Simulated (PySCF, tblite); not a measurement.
**C2H11NSeSi4: geometry, infrared bands and NMR shifts**

Wanted: the infrared bands and NMR shifts of C2H11NSeSi4 (`C=C1[SiH2]N([SiH3])[Si@H]1[Se][SiH3]`), by calculation.

Computed with tblite 0.8.0 and PySCF 2.14.0, with density-fitted response routines of our own, on a single molecule in the gas phase. Atoms are numbered from 0 throughout.

### Step 1. The molecule as given

19 atoms, charge 0, multiplicity 1; geometry from: force field or distance geometry start.

Bonds of the start (Å): C0–C1 1.30, C1–Si2 1.83, Si2–N3 1.77, N3–Si4 1.80, N3–Si5 1.77, Si5–Se6 2.25, Se6–Si7 2.25, Si5–C1 1.86, C0–H8 1.09, C0–H9 1.08, Si2–H10 1.50, Si2–H11 1.47, Si4–H12 1.48, Si4–H13 1.49, Si4–H14 1.46, Si5–H15 1.49, Si7–H16 1.47, Si7–H17 1.47, Si7–H18 1.47.

### Step 2. Relaxing the molecule with GFN2-xTB

What the job is given:

```
{"job": {"kind": "relax", "xc": "GFN2-xTB", "basis": "xTB"}, "charge": 0, "multiplicity": 1}
C     -0.762300     2.927300     0.153500
C     -0.722800     1.633500    -0.003200
Si    -1.227700     0.432500    -1.292200
N     -0.518500    -0.906000    -0.372100
Si    -1.791600    -2.120200     0.002500
Si    -0.112700     0.166600     0.970300
Se     2.043200     0.427900     1.547200
Si     3.551200    -0.597300     0.236200
H     -0.362200     3.360400     1.071100
H     -1.214900     3.524300    -0.628100
H     -2.721500     0.411800    -1.366100
H     -0.569900     0.596500    -2.600800
H     -1.141500    -3.387700     0.390400
H     -2.575100    -2.412100    -1.231000
H     -2.726800    -1.653700     1.020900
H     -0.960500     0.033100     2.188400
H      4.488900     0.428800    -0.255600
H      2.973100    -1.334600    -0.902700
H      4.341600    -1.522000     1.063800
```

Launch:

```sh
OMP_NUM_THREADS=1 python probes_run.py task.json out
```

This one command runs all jobs of the session in turn.

The log of the run:

```text
step      E/eV     max force
  0    -624.32790    2.111
  1    -624.47503    1.328
  2    -624.56904    1.062
  3    -624.61776    0.744
  4    -624.68171    0.768
  5    -624.72726    0.624
  6    -624.75489    0.470
  7    -624.78857    0.537
  8    -624.81850    0.395
  9    -624.85107    0.354
 10    -624.88044    0.403
 11    -624.90493    0.428
 12    -624.92725    0.342
 13    -624.94733    0.321
 14    -624.96107    0.238
 15    -624.96990    0.214
 16    -624.97747    0.215
 17    -624.98550    0.270
 18    -624.99514    0.308
 19    -625.00559    0.255
 20    -625.01492    0.292
 21    -625.02359    0.242
 22    -625.03329    0.283
 23    -625.04369    0.289
 24    -625.05468    0.300
 25    -625.06564    0.277
 26    -625.07537    0.267
 27    -625.08423    0.260
 28    -625.09129    0.172
 29    -625.09576    0.177
 30    -625.10010    0.199
 31    -625.10729    0.247
 32    -625.11854    0.318
 33    -625.13170    0.314
 34    -625.14288    0.276
 35    -625.15065    0.250
 36    -625.15788    0.224
 37    -625.16649    0.264
 38    -625.17951    0.292
 39    -625.19026    0.237
 40    -625.19949    0.227
 41    -625.20926    0.262
 42    -625.22085    0.271
 43    -625.23005    0.200
 44    -625.23508    0.165
 45    -625.23874    0.153
 46    -625.24357    0.206
 47    -625.25124    0.261
 48    -625.26164    0.248
 49    -625.26734    0.186
 50    -625.27149    0.166
 51    -625.27593    0.192
 52    -625.28246    0.243
 53    -625.28945    0.199
 54    -625.29468    0.130
 55    -625.29764    0.097
 56    -625.29952    0.093
 57    -625.30125    0.088
 58    -625.30313    0.097
 59    -625.30552    0.125
 60    -625.30873    0.152
 61    -625.31233    0.165
 62    -625.31489    0.107
 63    -625.31630    0.095
 64    -625.31742    0.086
 65    -625.31872    0.111
 66    -625.32013    0.104
 67    -625.32130    0.072
 68    -625.32222    0.075
 69    -625.32316    0.091
 70    -625.32423    0.107
 71    -625.32524    0.083
 72    -625.32594    0.057
 73    -625.32644    0.051
 74    -625.32694    0.084
 75    -625.32763    0.106
 76    -625.32852    0.099
 77    -625.32951    0.070
 78    -625.33030    0.054
 79    -625.33082    0.061
 80    -625.33119    0.064
 81    -625.33159    0.050
 82    -625.33212    0.051
 83    -625.33262    0.052
 84    -625.33290    0.028
 85    -625.33299    0.023
 86    -625.33304    0.021
 87    -625.33313    0.027
 88    -625.33331    0.042
 89    -625.33358    0.046
 90    -625.33385    0.035
 91    -625.33401    0.027
 92    -625.33410    0.020
 93    -625.33419    0.023
 94    -625.33430    0.027
 95    -625.33442    0.022
 96    -625.33450    0.022
 97    -625.33457    0.018
 98    -625.33464    0.021
 99    -625.33474    0.027
100    -625.33486    0.031
101    -625.33498    0.028
102    -625.33509    0.025
103    -625.33519    0.025
104    -625.33527    0.021
105    -625.33534    0.022
106    -625.33541    0.022
107    -625.33550    0.025
108    -625.33563    0.032
109    -625.33582    0.029
110    -625.33604    0.031
111    -625.33624    0.032
112    -625.33646    0.031
113    -625.33671    0.035
114    -625.33702    0.039
115    -625.33740    0.051
116    -625.33792    0.056
117    -625.33863    0.077
118    -625.33951    0.108
119    -625.34019    0.083
120    -625.34065    0.085
121    -625.34136    0.053
122    -625.34189    0.048
123    -625.34240    0.053
124    -625.34290    0.049
125    -625.34331    0.049
126    -625.34369    0.040
127    -625.34404    0.036
128    -625.34442    0.046
129    -625.34468    0.030
130    -625.34483    0.026
131    -625.34497    0.026
132    -625.34509    0.023
133    -625.34518    0.019
134    -625.34525    0.016
135    -625.34532    0.017
136    -625.34539    0.017
137    -625.34544    0.017
138    -625.34547    0.016
139    -625.34550    0.012
140    -625.34553    0.011
141    -625.34555    0.013
142    -625.34556    0.009
```

Relaxation path: (not every step is listed)

```
step  energy from step 0 (eV)  largest force (eV/Å)
   0                   0.0000                2.1108
   1                  -0.1471                1.3281
   2                  -0.2411                1.0620
   3                  -0.2899                0.7438
   4                  -0.3538                0.7675
   5                  -0.3994                0.6239
   6                  -0.4270                0.4696
   7                  -0.4607                0.5369
   8                  -0.4906                0.3949
  20                  -0.6870                0.2918
  32                  -0.7906                0.3181
  44                  -0.9072                0.1653
  56                  -0.9716                0.0933
  68                  -0.9943                0.0754
  80                  -1.0033                0.0636
  92                  -1.0062                0.0198
 104                  -1.0074                0.0214
 116                  -1.0100                0.0561
 128                  -1.0165                0.0462
 137                  -1.0175                0.0173
 138                  -1.0176                0.0164
 139                  -1.0176                0.0117
 140                  -1.0176                0.0115
 141                  -1.0177                0.0126
 142                  -1.0177                0.0094
```

Distances of close pairs at the start and the end, largest changes first:

| bond | before (Å) | after (Å) | change (Å) |
| --- | --- | --- | --- |
| N3–Si4 | 1.799 | 1.731 | -0.068 |
| C1–Si2 | 1.833 | 1.896 | +0.063 |
| Si5–Se6 | 2.247 | 2.286 | +0.039 |
| Si2–H10 | 1.496 | 1.461 | -0.035 |
| Si5–H15 | 1.490 | 1.457 | -0.033 |
| C1–Si5 | 1.863 | 1.896 | +0.033 |
| Se6–Si7 | 2.246 | 2.279 | +0.033 |
| Si4–H13 | 1.490 | 1.463 | -0.028 |

The end geometry stands in the next job.

### Step 3. Harmonic vibrations with GFN2-xTB

What the job is given:

```
{"job": {"kind": "ir", "xc": "GFN2-xTB", "basis": "xTB"}, "charge": 0, "multiplicity": 1}
C     -0.127430     2.984200     0.053205
C     -0.490316     1.714373     0.040351
Si    -1.177611     0.522741    -1.264207
N     -1.042713    -0.675361     0.013790
Si    -1.369260    -2.374800     0.025692
Si    -0.438332     0.319812     1.324209
Se     1.625308    -0.330452     2.062384
Si     2.698091    -0.495488     0.058791
H      0.278067     3.461452     0.933834
H     -0.218933     3.616142    -0.818932
H     -2.566416     0.740015    -1.662681
H     -0.306769     0.220859    -2.400835
H     -0.225739    -3.062087     0.629343
H     -1.541344    -2.751135    -1.377154
H     -2.586101    -2.621638     0.804531
H     -1.282726     0.327366     2.511210
H      2.796072     0.840195    -0.526699
H      1.955330    -1.397412    -0.815178
H      4.011016    -1.029531     0.400883
```

The log of the run:

```text
mode    cm-1     km/mol
  1      19.6      1.64
  2      45.8      0.41
  3      53.2      0.33
  4      65.7      0.75
  5      68.5      1.78
  6      83.3      0.15
  7     110.6      1.03
  8     152.3      0.70
  9     205.0      3.25
 10     248.7      0.16
 11     286.6      1.37
 12     326.9     14.82
 13     353.6     51.17
 14     365.3      9.43
 15     466.2     40.47
 16     485.2     14.39
 17     510.0     31.20
 18     515.2     51.63
 19     527.1     46.25
 20     534.8      3.28
 21     562.2     10.18
 22     576.9     21.97
 23     583.8     68.25
 24     640.1    125.23
 25     660.8    219.16
 26     675.1    253.25
 27     724.3     47.54
 28     743.0    225.98
 29     752.0    388.97
 30     765.4    224.19
 31     772.1     81.12
 32     772.9    171.14
 33     788.1    327.87
 34     810.0    450.31
 35     870.4    561.76
 36     923.5     24.68
 37    1064.6    500.94
 38    1081.8      5.69
 39    1422.0      0.76
 40    1697.4     16.58
 41    2225.3    178.91
 42    2237.4    464.50
 43    2241.8    202.39
 44    2256.7    197.14
 45    2269.8    294.17
 46    2270.8    331.07
 47    2287.3    293.85
 48    2293.6    379.57
 49    2307.6    159.81
 50    3049.4     40.05
 51    3061.9     32.97
```

The strongest bands and the atoms that carry them (share of the mass-weighted mode):

| cm⁻¹ | km/mol | atoms |
| --- | --- | --- |
| 752 | 389.0 | H18 46 %, H16 36 % |
| 788 | 327.9 | H12 34 %, H14 31 %, H11 11 %, H10 10 % |
| 810 | 450.3 | H12 31 %, H14 29 %, H13 19 %, Si4 10 % |
| 870 | 561.8 | N3 65 %, Si5 11 % |
| 1065 | 500.9 | N3 82 % |
| 2237 | 464.5 | H11 74 %, H10 11 % |
| 2271 | 331.1 | H10 67 %, H16 13 %, H11 12 % |
| 2294 | 379.6 | H17 63 %, H15 28 % |

### Step 4. NMR shieldings: PBE0/pcSseg-1

The job, as its differences from that of step 3:

```diff
@@ -1,2 +1,2 @@
-{"job": {"kind": "ir", "xc": "GFN2-xTB", "basis": "xTB"}, "charge": 0, "multiplicity": 1}
+{"job": {"kind": "nmr", "xc": "PBE0", "basis": "pcSseg-1"}, "charge": 0, "multiplicity": 1}
 C     -0.127430     2.984200     0.053205
```

With the program's defaults for keys left out, this is: GIAO PBE0/pcSseg-1 NMR shielding, non-relativistic, gas phase.

The log of the run:

```text
coarse grid: 75656 points
cycle   1  E = -3695.8523723893  dE = -3.108e-01  |g| = 8.521e-01  |ddm| = 4.338e+00
cycle   2  E = -3695.7661650854  dE =  8.621e-02  |g| = 8.940e-01  |ddm| = 1.313e+00
cycle   3  E = -3695.9143772570  dE = -1.482e-01  |g| = 3.078e-01  |ddm| = 1.112e+00
cycle   4  E = -3695.9349801399  dE = -2.060e-02  |g| = 6.610e-02  |ddm| = 3.510e-01
cycle   5  E = -3695.9360417215  dE = -1.062e-03  |g| = 2.584e-02  |ddm| = 8.998e-02
cycle   6  E = -3695.9361926058  dE = -1.509e-04  |g| = 6.931e-03  |ddm| = 2.424e-02
cycle   7  E = -3695.9362035326  dE = -1.093e-05  |g| = 2.186e-03  |ddm| = 7.912e-03
cycle   8  E = -3695.9362046112  dE = -1.079e-06  |g| = 2.982e-04  |ddm| = 2.310e-03
final grid: 153280 points
cycle   9  E = -3695.9361543997  dE = -8.086e-08  |g| = 3.263e-04  |ddm| = 2.549e-03
cycle  10  E = -3695.9361543786  dE =  2.106e-08  |g| = 4.374e-04  |ddm| = 1.120e-03
cycle  11  E = -3695.9361544338  dE = -5.525e-08  |g| = 7.319e-05  |ddm| = 6.316e-04
cycle  12  E = -3695.9361544351  dE = -1.239e-09  |g| = 1.564e-05  |ddm| = 7.354e-05
cycle  13  E = -3695.9361544351  dE = -6.366e-11  |g| = 5.190e-06  |ddm| = 2.093e-05
converged SCF energy = -3695.9361544351

GIAO shielding tensors (ppm)
atom      isotropic    diamagn.    paramagn.     s11        s22        s33       span
  0 C       34.983     251.595    -216.612    -84.084     25.533    163.500    247.585
  1 C       23.738     269.621    -245.883    -58.906      7.003    123.116    182.022
  2 Si     375.970     882.938    -506.968    337.694    350.140    440.076    102.382
  3 N      233.102     334.649    -101.546    215.383    232.569    251.355     35.972
  4 Si     411.051     880.514    -469.463    375.502    391.071    466.579     91.077
  5 Si     345.975     882.130    -536.155    275.372    351.637    410.916    135.544
  6 Se    2245.509    3006.110    -760.601   2060.358   2156.526   2519.643    459.286
  7 Si     415.730     880.794    -465.064    381.515    408.781    456.893     75.377
  8 H       24.930      30.120      -5.190     20.785     24.271     29.734      8.949
  9 H       24.961      29.564      -4.603     21.340     24.503     29.041      7.701
 10 H       26.224      29.980      -3.756     22.599     24.014     32.058      9.459
 11 H       26.311      31.575      -5.265     23.199     24.685     31.048      7.850
 12 H       26.800      30.020      -3.219     22.257     27.459     30.685      8.429
 13 H       27.124      29.506      -2.382     23.423     25.403     32.547      9.123
 14 H       26.925      28.707      -1.783     23.140     24.477     33.156     10.016
 15 H       25.482      29.459      -3.977     21.222     23.712     31.511     10.289
 16 H       27.018      30.684      -3.665     22.766     25.287     33.002     10.235
 17 H       27.114      31.583      -4.469     22.663     26.488     32.192      9.529
 18 H       27.169      29.054      -1.886     22.792     24.556     34.159     11.367
```

Run time: 2 min. Hardware: 1 thread of Arm Neoverse N1, shared host; peak memory 1.1 GiB.

Shifts follow as δ = σ(reference) − σ, with reference shieldings (ppm) from runs at the same level and on the same kind of geometry: 1H TMS 31.72, 13C TMS 186.9, 29Si TMS 349.2, 15N NH3 267.7, 77Se Me2Se 1758. The references are single molecules in the gas phase, so shifts against H2O, NH3, PH3, H3PO4 or CFCl3 are not on the usual liquid scales and can be off by tens of ppm. Atoms listed in one row are averaged.

```csv
atoms,environment,σ (ppm),δ (ppm)
C1,fully substituted alkene carbon,23.7,163.2
C0,terminal =CH2 carbon,35.0,151.9
H8,hydrogen on a terminal =CH2 carbon,24.93,6.79
H9,hydrogen on a terminal =CH2 carbon,24.96,6.76
H15,"hydrogen on a silicon bonded to C, N, Se, in a 4-membered ring",25.48,6.24
H10,"hydrogen on a silicon bonded to C, N, in a 4-membered ring",26.22,5.49
H11,"hydrogen on a silicon bonded to C, N, in a 4-membered ring",26.31,5.41
"H12, H13, H14",hydrogen on a silicon bonded to N,26.95,4.77
"H16, H17, H18",hydrogen on a silicon bonded to Se,27.10,4.62
Si5,"silicon bonded to C, N, Se, H, in a 4-membered ring",346.0,3.2
Si2,"silicon bonded to C, N, 2 H, in a 4-membered ring",376.0,-26.8
Si4,"silicon bonded to N, 3 H",411.1,-61.9
Si7,"silicon bonded to Se, 3 H",415.7,-66.6
N3,"nitrogen bonded to 3 Si, in a 4-membered ring",233.1,34.6
Se6,selenium bonded to 2 Si,2246,-487
```

The run also stored atomic charges by several schemes (e):

```
atoms  Mulliken    IAO  Hirshfeld  ESP fit
   C0     -0.04  -0.25      -0.07    -0.30
   C1     -0.79  -0.53      -0.18    -0.32
  Si2      0.81   0.88       0.37     0.66
   N3     -1.05  -1.03      -0.35    -0.60
  Si4      0.65   0.74       0.34     0.52
  Si5      1.00   0.86       0.34     0.48
  Se6     -0.62  -0.35      -0.14    -0.29
  Si7      0.49   0.49       0.28     0.27
```

Mayer bond orders: C0–C1 1.97, C1–Si2 0.88, Si2–N3 0.90, N3–Si4 0.90, N3–Si5 0.89, Si5–Se6 0.95, Se6–Si7 0.92, Si5–C1 0.85.

Ring of atoms C1, Si2, N3, Si5: NICS(0) -1.2, NICS(1) -2.0, NICS(1)zz 0.1 ppm (means of both faces).

### Step 5. Outcome

```
                                                              quantity                                         value
                             strongest single infrared mode (GFN2-xTB)                          870 cm⁻¹, 562 km/mol
                                          zero-point energy (GFN2-xTB)                                 69.8 kcal/mol
                                13C shifts against TMS (PBE0/pcSseg-1)                              163.2, 151.9 ppm
1H shifts against TMS (PBE0/pcSseg-1, means over atoms taken as alike)  6.79, 6.76, 6.24, 5.49, 5.41, 4.77, 4.62 ppm
                               29Si shifts against TMS (PBE0/pcSseg-1)                  3.2, -26.8, -61.9, -66.6 ppm
                                15N shifts against NH3 (PBE0/pcSseg-1)                                      34.6 ppm
                             77Se shifts against Me2Se (PBE0/pcSseg-1)                                      -487 ppm
```

What this shows: The optimisation took 142 steps and gained 1.018 eV; among the close pairs (by a distance rule), N3–Si4 changed most, from 1.799 to 1.731 Å. No mode is imaginary among the 51: a minimum at this level. The strongest single mode, at 870 cm⁻¹, moves mainly N3. Unscaled tight-binding wavenumbers are off by several per cent, some by more. Its intensities can rank the bands wrongly. The most deshielded carbon is C1 (fully substituted alkene carbon), at 163.2 ppm: as expected for a trigonal carbon in a double bond. At PBE0/pcSseg-1: Shielding is most anisotropic at Se6 (span 459 ppm, paramagnetic term -761 ppm). Spin-orbit coupling is left out, which matters for shieldings and couplings at and beside the heavy atoms.
